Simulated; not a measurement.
Runs of the program on GdO. It takes space group P-6m2 (No. 187, hexagonal). The conventional cell has a = 3.113 Å, b = 3.113 Å, c = 3.038 Å, α = 90.00°, β = 90.00°, γ = 120.00°. Gd (site symmetry -6m2) is surrounded by 6 O at 2.35 Å. O (site symmetry -6m2) has 6 Gd at 2.35 Å as nearest neighbours. The cell comes from a database or a generator and needn't be the stable form of this composition.

```tsv
task	level	spin	cell	k mesh	cutoff (eV)	points for each segment of the path	gap on the mesh (eV)	pressure (GPa)	moment (μB)	relaxed volume (Å³/atom)
relaxation of cell and atoms	HSE03	collinear, ferromagnetic start	relaxed	5 × 5 × 5	420	-	none	0.0	7.98	(a)
single point	HSE06	non-collinear, ferromagnetic start, SOC	as given	4 × 4 × 4	420	-	none	32.1	-	-
single point	r2SCAN50	collinear, ferromagnetic start	as given	5 × 5 × 5	500	-	none	32.0	7.79	-
band structure	HSE03	collinear, ferromagnetic start	as given	5 × 5 × 5	420	4	none	33.0	7.79	-
single point	B3LYP	collinear, ferromagnetic start	as given	5 × 5 × 5	420	-	none	37.5	7.40	-
band structure	HSEsol	collinear, ferromagnetic start	as given	5 × 5 × 5	420	4	none	27.4	(b)	-
single point	r2SCANh	collinear, ferromagnetic start	as given	5 × 5 × 5	500	-	none	33.3	7.79	-
single point	PBEsol0	collinear, ferromagnetic start	as given	5 × 5 × 5	420	-	none	27.4	7.79	-
relaxation of cell and atoms	HSE06	collinear, ferromagnetic start	relaxed	5 × 5 × 5	420	-	none	0.0	7.98	15.27
relaxation of cell and atoms	PBEsol0	collinear, ferromagnetic start	relaxed	5 × 5 × 5	420	-	none	0.0	7.79	14.63
relaxation of cell and atoms	HSEsol	collinear, ferromagnetic start	relaxed	5 × 5 × 5	420	-	none	0.0	7.98	14.83
relaxation of cell and atoms	B3LYP	collinear, ferromagnetic start	relaxed	5 × 5 × 5	420	-	none	0.0	7.79	15.63
```

Alike in all rows: potentials or basis built-in PAW; smearing fermi-dirac 0.05 eV; the mesh is coarse, so values aren't converged.

Estimate the missing entries.

(a) 15.29; (b) 7.78.

Caveats: all runs use coarse meshes; the magnetic or orbital state may not be the lowest; the PAW data sets come from PBE, with cores solved anew for the run's functional, which leaves a small shift of forces and pressure; spin-orbit coupling is left out, which moves the levels of the heavy elements (some runs); a cell with one magnetic atom can't hold antiferromagnetic order, which such compounds often take (some runs); the thresholds are loose for stress (some runs); the plane-wave basis is chosen anew once the cell has moved, so the energies of steps on either side of that aren't comparable (some runs); the pressure on the cell as given is tens of GPa (some runs).

A k mesh can miss the band edges, and rows without SOC leave out spin-orbit coupling on Gd.

A gap of «none» marks a metal or a gap under the smearing width.

Time and hardware: 12 timed runs behind this (inputs of 2 atoms) took 19 s to 5.1 min of wall time each (median 86 s), on 2 threads of various AMD EPYC and Arm Neoverse processors, plus one NVIDIA H100 GPU for 8 of the runs. Among them: r2SCANh single point, 19 s on one NVIDIA H100 GPU, with 2 threads; PBEsol0 single point, 33 s on one NVIDIA H100 GPU, with 2 threads; HSE03 band structure, 44 s on one NVIDIA H100 GPU, with 2 threads; HSE06 cell relaxation, 2.5 min on one NVIDIA H100 GPU, with 2 threads; HSE06 single point with spin-orbit coupling, 3.8 min on 2 threads; B3LYP cell relaxation, 5.1 min on 2 threads. Launch command of the longest: `dft run input.yaml --threads 2 --pin off --max-ram 5632MiB --backend cpu --events-out ev --progress --plain --runs-dir out`. Each time covers all that its run computed. The hosts were shared, so the times are rough. The program was a development build.
